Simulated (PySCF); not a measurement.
# B₂Cl₂F₂H₂Si: core binding energies at several levels of theory, part 2 of 4

PySCF 2.14.0. Atoms count from 0. Earlier steps stand in the parts before.

## Step 5: Core holes by ΔSCF: PBE0, X2C

The job: settings as JSON, then the geometry in Å.

```
{"job": {"kind": "xps", "xc": "PBE0"}, "charge": 0, "multiplicity": 1}
F     -2.121922     1.013794    -0.839904
B     -1.450355    -0.039539    -0.417992
F     -1.771636    -1.200684    -0.955582
Si     0.066387     0.125223     0.928635
B      1.715513     0.399456    -0.208869
Cl     2.211244     2.008496    -0.677139
Cl     2.605757    -0.969284    -0.832339
H     -0.167300     1.299123     1.822729
H      0.176687    -1.131111     1.729720
```

Level: delta-SCF UKS PBE0, pcX-2 on the ionised atom, pcseg-1 elsewhere, spin-free X2C.

The program printed:

```text
ground state, core basis on atom 0 (F), 151 functions
  cycle   1  E = -1463.12636235  |g| = 6.26e-01
  cycle   2  E = -1463.03746790  |g| = 9.76e-01
  cycle   3  E = -1463.19993647  |g| = 3.28e-02
  cycle   4  E = -1463.20009187  |g| = 2.41e-02
  cycle   5  E = -1463.20019332  |g| = 7.33e-03
  cycle   6  E = -1463.20020131  |g| = 9.54e-04
  cycle   7  E = -1463.20020366  |g| = 3.09e-04
  E(ground) = -1463.20041647 Eh
hole in F 1s of atom 0
  cycle   1  E = -1436.84161839  |g| = 2.60e+00
  cycle   2  E = -1436.94969020  |g| = 1.99e+00
  cycle   3  E = -1437.70829897  |g| = 3.13e-01
  cycle   4  E = -1437.71490663  |g| = 2.67e-01
  cycle   5  E = -1437.74010516  |g| = 2.04e-02
  cycle   6  E = -1437.74024592  |g| = 9.01e-03
  cycle   7  E = -1437.74029551  |g| = 2.58e-03
  cycle   8  E = -1437.74029883  |g| = 8.23e-04
  cycle   9  E = -1437.74029931  |g| = 2.40e-04
  E(ion) = -1437.74051563 Eh   <S^2> = 0.7550   hole on atom = 1.000   binding energy = 692.799 eV
ground state, core basis on atom 1 (B), 151 functions
  cycle   1  E = -1463.15150664  |g| = 9.17e-02
  cycle   2  E = -1463.15034463  |g| = 1.18e-01
  cycle   3  E = -1463.15251486  |g| = 9.97e-03
  cycle   4  E = -1463.15252832  |g| = 5.19e-03
  cycle   5  E = -1463.15253231  |g| = 3.66e-04
  E(ground) = -1463.15269245 Eh
hole in B 1s of atom 1
  cycle   1  E = -1455.43466020  |g| = 1.17e+00
  cycle   2  E = -1453.64447502  |g| = 1.81e+00
  cycle   3  E = -1455.66896024  |g| = 4.70e-01
  cycle   4  E = -1455.82585553  |g| = 9.96e-02
  cycle   5  E = -1455.83062231  |g| = 6.21e-02
  cycle   6  E = -1455.83250574  |g| = 2.56e-02
  cycle   7  E = -1455.83289059  |g| = 9.71e-03
  cycle   8  E = -1455.83298777  |g| = 4.68e-03
  cycle   9  E = -1455.83311917  |g| = 8.87e-03
  cycle  10  E = -1455.83318856  |g| = 1.22e-02
[... 30 cycles left out ...]
  cycle  41  E = -1455.83343198  |g| = 1.48e-02
  cycle  42  E = -1455.83319577  |g| = 3.59e-03
  cycle  43  E = -1455.83331063  |g| = 6.79e-03
  cycle  44  E = -1455.83316934  |g| = 2.99e-03
  cycle  45  E = -1455.83401454  |g| = 3.18e-02
  cycle  46  E = -1455.83386327  |g| = 3.40e-02
  cycle  47  E = -1455.83327645  |g| = 9.97e-03
  cycle  48  E = -1455.82734583  |g| = 2.20e-01
  cycle  49  E = -1455.78883807  |g| = 4.69e-01
  cycle  50  E = -1455.81029848  |g| = 3.49e-01
hole again with damping 0.5
  cycle   1  E = -1455.43466020  |g| = 1.17e+00
  cycle   2  E = -1453.64447502  |g| = 1.81e+00
  cycle   3  E = -1455.13296997  |g| = 9.74e-01
  cycle   4  E = -1455.78536326  |g| = 3.11e-01
  cycle   5  E = -1455.82103894  |g| = 1.43e-01
  cycle   6  E = -1455.80326092  |g| = 2.32e-01
  cycle   7  E = -1455.83282019  |g| = 1.72e-02
  cycle   8  E = -1455.83291823  |g| = 1.21e-02
  cycle   9  E = -1455.83301389  |g| = 1.78e-03
  cycle  10  E = -1455.83322962  |g| = 1.14e-02
[... 60 cycles left out ...]
  cycle  71  E = -1455.83307711  |g| = 5.17e-03
  cycle  72  E = -1455.83306551  |g| = 4.35e-03
  cycle  73  E = -1455.83308083  |g| = 6.18e-03
  cycle  74  E = -1455.83310789  |g| = 8.33e-03
  cycle  75  E = -1455.83310625  |g| = 8.09e-03
  cycle  76  E = -1455.83315347  |g| = 1.12e-02
  cycle  77  E = -1455.83330221  |g| = 1.82e-02
  cycle  78  E = -1455.83319747  |g| = 1.30e-02
  cycle  79  E = -1455.83315010  |g| = 1.10e-02
  cycle  80  E = -1455.83314128  |g| = 1.04e-02
hole again, all orbitals by overlap
  cycle   1  E = -1455.43466020  |g| = 1.17e+00
  cycle   2  E = -1454.83591366  |g| = 1.50e+00
  cycle   3  E = -1455.67421849  |g| = 6.09e-01
  cycle   4  E = -1455.81495083  |g| = 2.22e-01
  cycle   5  E = -1455.82968145  |g| = 8.80e-02
  cycle   6  E = -1455.82675694  |g| = 1.33e-01
  cycle   7  E = -1455.83291319  |g| = 8.61e-03
  cycle   8  E = -1455.83297359  |g| = 2.51e-03
  cycle   9  E = -1455.83301336  |g| = 2.84e-03
  cycle  10  E = -1455.83354008  |g| = 2.49e-02
[... 60 cycles left out ...]
  cycle  71  E = -1455.82583488  |g| = 2.32e-01
  cycle  72  E = -1455.83374504  |g| = 3.09e-02
  cycle  73  E = -1455.83302863  |g| = 1.15e-02
  cycle  74  E = -1455.83305019  |g| = 8.61e-03
  cycle  75  E = -1455.83341059  |g| = 1.31e-02
  cycle  76  E = -1455.83391614  |g| = 4.70e-02
  cycle  77  E = -1455.75233988  |g| = 5.88e-01
  cycle  78  E = -1455.82697065  |g| = 2.20e-01
  cycle  79  E = -1455.83313740  |g| = 3.24e-03
  cycle  80  E = -1455.83431708  |g| = 8.67e-02
  E(ion) = -1455.83450698 Eh   <S^2> = 0.7952   hole on atom = 0.971   binding energy = 199.138 eV
ground state, core basis on atom 3 (Si), 162 functions
  cycle   1  E = -1463.21189056  |g| = 2.07e-01
  cycle   2  E = -1463.21187374  |g| = 3.29e-02
  cycle   3  E = -1463.21178822  |g| = 3.84e-02
  cycle   4  E = -1463.21202752  |g| = 4.16e-03
  cycle   5  E = -1463.21202865  |g| = 3.54e-04
  E(ground) = -1463.21218230 Eh
hole in Si 1s of atom 3
  cycle   1  E = -1394.34800318  |g| = 4.38e+00
  cycle   2  E = -1394.80749072  |g| = 1.87e+00
  cycle   3  E = -1395.28461142  |g| = 5.35e-01
  cycle   4  E = -1395.39607421  |g| = 2.72e-01
  cycle   5  E = -1395.43019073  |g| = 6.82e-02
  cycle   6  E = -1395.43252690  |g| = 6.87e-03
  cycle   7  E = -1395.43254956  |g| = 3.65e-03
  cycle   8  E = -1395.43255604  |g| = 9.55e-04
  cycle   9  E = -1395.43255686  |g| = 2.12e-04
  E(ion) = -1395.43268313 Eh   <S^2> = 0.7519   hole on atom = 1.000   binding energy = 1844.374 eV
hole in Si 2p of atom 3
  cycle   1  E = -1458.95625883  |g| = 1.22e+00
  cycle   2  E = -1459.00896715  |g| = 9.12e-01
  cycle   3  E = -1459.26486458  |g| = 2.12e-01
  cycle   4  E = -1459.28477964  |g| = 9.13e-02
  cycle   5  E = -1459.28851250  |g| = 2.03e-02
  cycle   6  E = -1459.28875484  |g| = 2.84e-03
  cycle   7  E = -1459.28875853  |g| = 1.07e-03
  cycle   8  E = -1459.28875924  |g| = 6.07e-04
  cycle   9  E = -1459.28875903  |g| = 1.47e-04
  E(ion) = -1459.28885094 Eh   <S^2> = 0.7529   hole on atom = 1.002   binding energy = 106.759 eV
  2p3/2 = 106.557 eV   2p1/2 = 107.172 eV
ground state, core basis on atom 4 (B), 151 functions
  cycle   1  E = -1463.14647011  |g| = 5.06e-02
  cycle   2  E = -1463.14627156  |g| = 3.64e-02
  cycle   3  E = -1463.14656155  |g| = 1.92e-02
  cycle   4  E = -1463.14667136  |g| = 1.17e-03
  cycle   5  E = -1463.14667410  |g| = 2.56e-04
  E(ground) = -1463.14655169 Eh
hole in B 1s of atom 4
  cycle   1  E = -1455.43033103  |g| = 1.18e+00
  cycle   2  E = -1453.49118232  |g| = 2.09e+00
  cycle   3  E = -1455.77683835  |g| = 3.87e-01
  cycle   4  E = -1455.86342909  |g| = 1.29e-01
  cycle   5  E = -1455.86953410  |g| = 5.70e-02
  cycle   6  E = -1455.87083620  |g| = 1.25e-02
  cycle   7  E = -1455.87092381  |g| = 3.96e-03
  cycle   8  E = -1455.87094808  |g| = 2.23e-03
  cycle   9  E = -1455.87096026  |g| = 1.09e-03
  cycle  10  E = -1455.87096452  |g| = 5.51e-04
  cycle  11  E = -1455.87096438  |g| = 2.01e-04
  E(ion) = -1455.87078870 Eh   <S^2> = 0.7859   hole on atom = 1.000   binding energy = 197.984 eV
ground state, core basis on atom 5 (Cl), 162 functions
  cycle   1  E = -1463.33504623  |g| = 3.24e-01
  cycle   2  E = -1463.33516894  |g| = 3.19e-02
  cycle   3  E = -1463.33516820  |g| = 2.08e-02
  cycle   4  E = -1463.33523380  |g| = 5.94e-03
  cycle   5  E = -1463.33524473  |g| = 9.56e-04
  cycle   6  E = -1463.33524341  |g| = 1.82e-04
  E(ground) = -1463.33514396 Eh
hole in Cl 1s of atom 5
  cycle   1  E = -1358.21947893  |g| = 5.51e+00
  cycle   2  E = -1358.80475157  |g| = 2.02e+00
  cycle   3  E = -1359.28317304  |g| = 6.23e-01
  cycle   4  E = -1359.42775225  |g| = 2.64e-01
  cycle   5  E = -1359.46602234  |g| = 1.01e-01
  cycle   6  E = -1359.47143577  |g| = 1.33e-02
  cycle   7  E = -1359.47152202  |g| = 5.85e-03
  cycle   8  E = -1359.47153823  |g| = 1.37e-03
  cycle   9  E = -1359.47153740  |g| = 3.69e-04
  E(ion) = -1359.47143933 Eh   <S^2> = 0.7512   hole on atom = 1.000   binding energy = 2826.275 eV
hole in Cl 2p of atom 5
  cycle   1  E = -1455.27061196  |g| = 1.66e+00
  cycle   2  E = -1455.35272113  |g| = 1.15e+00
  cycle   3  E = -1455.69753567  |g| = 2.40e-01
  cycle   4  E = -1455.72454693  |g| = 1.37e-01
  cycle   5  E = -1455.73547609  |g| = 3.12e-02
  cycle   6  E = -1455.73595776  |g| = 5.34e-03
  cycle   7  E = -1455.73597085  |g| = 1.84e-03
  cycle   8  E = -1455.73597156  |g| = 7.38e-04
  cycle   9  E = -1455.73597223  |g| = 2.25e-04
  E(ion) = -1455.73583809 Eh   <S^2> = 0.7523   hole on atom = 1.001   binding energy = 206.788 eV
  2p3/2 = 206.155 eV   2p1/2 = 207.801 eV
```

Wall time 2.7 min (1 thread of Arm Neoverse V1, shared host); peak memory 0.69 GiB.

**What went wrong.** The run did not converge. Numbers from the part that failed are no properties of the molecule.

## Step 6: X-ray photoelectron lines: PBE, X2C

Settings changed since step 5:

```diff
@@ -1,2 +1,2 @@
-{"job": {"kind": "xps", "xc": "PBE0"}, "charge": 0, "multiplicity": 1}
+{"job": {"kind": "xps", "xc": "PBE"}, "charge": 0, "multiplicity": 1}
 F     -2.121922     1.013794    -0.839904
```

Method: delta-SCF UKS PBE, pcX-2 on the ionised atom, pcseg-1 elsewhere, spin-free X2C.

The program printed:

```text
ground state, core basis on atom 0 (F), 151 functions
  cycle   1  E = -1463.03887568  |g| = 6.16e-01
  cycle   2  E = -1462.83448828  |g| = 1.29e+00
  cycle   3  E = -1463.10143766  |g| = 8.40e-02
  cycle   4  E = -1463.10280034  |g| = 5.20e-02
  cycle   5  E = -1463.10322457  |g| = 1.58e-02
  cycle   6  E = -1463.10327087  |g| = 3.07e-03
  cycle   7  E = -1463.10327135  |g| = 1.27e-03
  cycle   8  E = -1463.10327648  |g| = 3.49e-04
  E(ground) = -1463.10348946 Eh
hole in F 1s of atom 0
  cycle   1  E = -1436.75043345  |g| = 2.61e+00
  cycle   2  E = -1435.71671904  |g| = 2.53e+00
  cycle   3  E = -1437.20044905  |g| = 7.66e-01
  cycle   4  E = -1437.25520334  |g| = 7.20e-01
  cycle   5  E = -1437.64469826  |g| = 1.23e-01
  cycle   6  E = -1437.64441303  |g| = 1.63e-01
  cycle   7  E = -1437.65619039  |g| = 1.98e-02
  cycle   8  E = -1437.65633131  |g| = 9.75e-03
  cycle   9  E = -1437.65639401  |g| = 3.25e-03
  cycle  10  E = -1437.65640090  |g| = 5.30e-04
  cycle  11  E = -1437.65640135  |g| = 2.25e-04
  E(ion) = -1437.65662348 Eh   <S^2> = 0.7540   hole on atom = 1.000   binding energy = 692.444 eV
ground state, core basis on atom 1 (B), 151 functions
  cycle   1  E = -1463.05478708  |g| = 9.83e-02
  cycle   2  E = -1463.05160026  |g| = 1.61e-01
  cycle   3  E = -1463.05577800  |g| = 2.08e-02
  cycle   4  E = -1463.05581461  |g| = 1.39e-02
  cycle   5  E = -1463.05584852  |g| = 1.13e-03
  cycle   6  E = -1463.05584931  |g| = 2.15e-04
  E(ground) = -1463.05599418 Eh
hole in B 1s of atom 1
  cycle   1  E = -1455.35581332  |g| = 1.18e+00
  cycle   2  E = -1451.27689022  |g| = 2.50e+00
  cycle   3  E = -1455.52192838  |g| = 5.65e-01
  cycle   4  E = -1455.62902052  |g| = 4.66e-01
  cycle   5  E = -1455.74120881  |g| = 2.00e-01
  cycle   6  E = -1455.76167166  |g| = 8.74e-02
  cycle   7  E = -1455.76597747  |g| = 3.48e-02
  cycle   8  E = -1455.76643911  |g| = 1.56e-02
  cycle   9  E = -1455.76667727  |g| = 3.76e-03
  cycle  10  E = -1455.76668782  |g| = 1.29e-03
  cycle  11  E = -1455.76668865  |g| = 1.12e-03
  cycle  12  E = -1455.76668846  |g| = 3.91e-04
  E(ion) = -1455.76687294 Eh   <S^2> = 0.8326   hole on atom = 1.000   binding energy = 198.347 eV
ground state, core basis on atom 3 (Si), 162 functions
  cycle   1  E = -1463.11642502  |g| = 2.66e-01
  cycle   2  E = -1463.11617617  |g| = 5.72e-02
  cycle   3  E = -1463.11533474  |g| = 8.69e-02
  cycle   4  E = -1463.11665958  |g| = 1.12e-02
  cycle   5  E = -1463.11667687  |g| = 1.95e-03
  cycle   6  E = -1463.11667454  |g| = 5.81e-04
  cycle   7  E = -1463.11667639  |g| = 1.55e-04
  E(ground) = -1463.11682565 Eh
hole in Si 1s of atom 3
  cycle   1  E = -1394.28818746  |g| = 4.42e+00
  cycle   2  E = -1394.07095317  |g| = 2.39e+00
  cycle   3  E = -1394.72989390  |g| = 1.04e+00
  cycle   4  E = -1395.21628115  |g| = 5.83e-01
  cycle   5  E = -1395.35635317  |g| = 2.18e-01
  cycle   6  E = -1395.38186464  |g| = 3.07e-02
  cycle   7  E = -1395.38219153  |g| = 2.33e-02
  cycle   8  E = -1395.38242568  |g| = 4.36e-03
  cycle   9  E = -1395.38243465  |g| = 7.80e-04
  cycle  10  E = -1395.38243497  |g| = 1.92e-04
  E(ion) = -1395.38254569 Eh   <S^2> = 0.7515   hole on atom = 1.000   binding energy = 1843.144 eV
hole in Si 2p of atom 3
  cycle   1  E = -1458.87255128  |g| = 1.23e+00
  cycle   2  E = -1458.53892473  |g| = 1.30e+00
  cycle   3  E = -1459.09993497  |g| = 4.34e-01
  cycle   4  E = -1459.19165543  |g| = 1.84e-01
  cycle   5  E = -1459.20593470  |g| = 6.12e-02
  cycle   6  E = -1459.20827661  |g| = 1.32e-02
  cycle   7  E = -1459.20837476  |g| = 4.61e-03
  cycle   8  E = -1459.20838118  |g| = 1.43e-03
  cycle   9  E = -1459.20838322  |g| = 2.09e-04
  E(ion) = -1459.20853292 Eh   <S^2> = 0.7518   hole on atom = 1.002   binding energy = 106.350 eV
  2p3/2 = 106.139 eV   2p1/2 = 106.762 eV
ground state, core basis on atom 4 (B), 151 functions
  cycle   1  E = -1463.04927716  |g| = 6.24e-02
  cycle   2  E = -1463.04837124  |g| = 6.21e-02
  cycle   3  E = -1463.04917627  |g| = 3.62e-02
  cycle   4  E = -1463.04957453  |g| = 3.95e-03
  cycle   5  E = -1463.04958039  |g| = 8.72e-04
  cycle   6  E = -1463.04957375  |g| = 1.58e-04
  E(ground) = -1463.04935121 Eh
hole in B 1s of atom 4
  cycle   1  E = -1455.35289900  |g| = 1.19e+00
  cycle   2  E = -1452.39146764  |g| = 2.52e+00
  cycle   3  E = -1455.69378619  |g| = 4.30e-01
  cycle   4  E = -1455.66734579  |g| = 4.65e-01
  cycle   5  E = -1455.78968738  |g| = 1.22e-01
  cycle   6  E = -1455.79913050  |g| = 5.45e-02
  cycle   7  E = -1455.80077971  |g| = 2.47e-02
  cycle   8  E = -1455.80107590  |g| = 5.88e-03
  cycle   9  E = -1455.80111078  |g| = 1.39e-03
  cycle  10  E = -1455.80111068  |g| = 5.53e-04
  cycle  11  E = -1455.80111284  |g| = 4.60e-04
  E(ion) = -1455.80082482 Eh   <S^2> = 0.7880   hole on atom = 1.000   binding energy = 197.242 eV
ground state, core basis on atom 5 (Cl), 162 functions
  cycle   1  E = -1463.24046874  |g| = 4.14e-01
  cycle   2  E = -1463.24058007  |g| = 4.89e-02
  cycle   3  E = -1463.24042837  |g| = 4.20e-02
  cycle   4  E = -1463.24070726  |g| = 1.46e-02
  cycle   5  E = -1463.24077437  |g| = 2.50e-03
  cycle   6  E = -1463.24077780  |g| = 7.63e-04
  cycle   7  E = -1463.24077463  |g| = 1.48e-04
  E(ground) = -1463.24061120 Eh
hole in Cl 1s of atom 5
  cycle   1  E = -1358.17068667  |g| = 5.56e+00
  cycle   2  E = -1357.56728928  |g| = 2.69e+00
  cycle   3  E = -1355.06826628  |g| = 2.18e+00
  cycle   4  E = -1359.06680976  |g| = 6.40e-01
  cycle   5  E = -1359.19580449  |g| = 5.70e-01
  cycle   6  E = -1359.42289764  |g| = 1.26e-01
  cycle   7  E = -1359.42611654  |g| = 1.15e-01
  cycle   8  E = -1359.43365322  |g| = 2.85e-02
  cycle   9  E = -1359.43411743  |g| = 6.05e-03
  cycle  10  E = -1359.43413838  |g| = 2.61e-03
  cycle  11  E = -1359.43414193  |g| = 8.34e-04
  cycle  12  E = -1359.43414008  |g| = 3.03e-04
  E(ion) = -1359.43398493 Eh   <S^2> = 0.7509   hole on atom = 1.000   binding energy = 2824.722 eV
hole in Cl 2p of atom 5
  cycle   1  E = -1455.18958095  |g| = 1.67e+00
  cycle   2  E = -1454.33083115  |g| = 1.78e+00
  cycle   3  E = -1455.38993513  |g| = 6.01e-01
  cycle   4  E = -1455.58503165  |g| = 3.55e-01
  cycle   5  E = -1455.65138329  |g| = 1.22e-01
  cycle   6  E = -1455.65930208  |g| = 3.55e-02
  cycle   7  E = -1455.65996448  |g| = 1.56e-02
  cycle   8  E = -1455.66010065  |g| = 5.18e-03
  cycle   9  E = -1455.66010947  |g| = 2.12e-03
  cycle  10  E = -1455.66011110  |g| = 3.58e-04
  E(ion) = -1455.65990902 Eh   <S^2> = 0.7514   hole on atom = 1.001   binding energy = 206.281 eV
  2p3/2 = 205.626 eV   2p1/2 = 207.286 eV
```

It took 26 s on 1 thread of Arm Neoverse V1, shared host; peak memory 0.57 GiB.

Binding energies by hole, beside the orbital energy of the ground state; the difference holds orbital relaxation and, for a density functional, its self-interaction error:

| hole | stands for | environment | ΔSCF (eV; 2p as the shell's mean) | −ε (eV) | ⟨S²⟩ |
| --- | --- | --- | --- | --- | --- |
| F1s on F0 | F0, F2 | fluorine bonded to B | 692.44 | 661.5 | 0.754 |
| B1s on B1 | B1 | boron bonded to 2 F, Si | 198.35 | 180.2 | 0.833 |
| Si1s on Si3 | Si3 | silicon bonded to 2 B, 2 H | 1843.14 | 1783.6 | 0.751 |
| Si2p on Si3 | Si3 | silicon bonded to 2 B, 2 H | 106.35 | 94.2 | 0.752 |
| B1s on B4 | B4 | boron bonded to 2 Cl, Si | 197.24 | 180.1 | 0.788 |
| Cl1s on Cl5 | Cl5, Cl6 | chlorine bonded to B | 2824.72 | 2749.2 | 0.751 |
| Cl2p on Cl5 | Cl5, Cl6 | chlorine bonded to B | 206.18 | 190.9 | 0.751 |

Each hole run stands for the others of its class of like atoms.

With the spin-orbit splitting: Si3 2p3/2 106.14, 2p1/2 106.76 eV; Cl5 2p3/2 205.63, 2p1/2 207.29 eV. The table gives each 2p level as the mean over the whole 2p shell (two parts 2p3/2, one part 2p1/2), which differs a little from the single hole in the log.

[end of part 2 of 4]
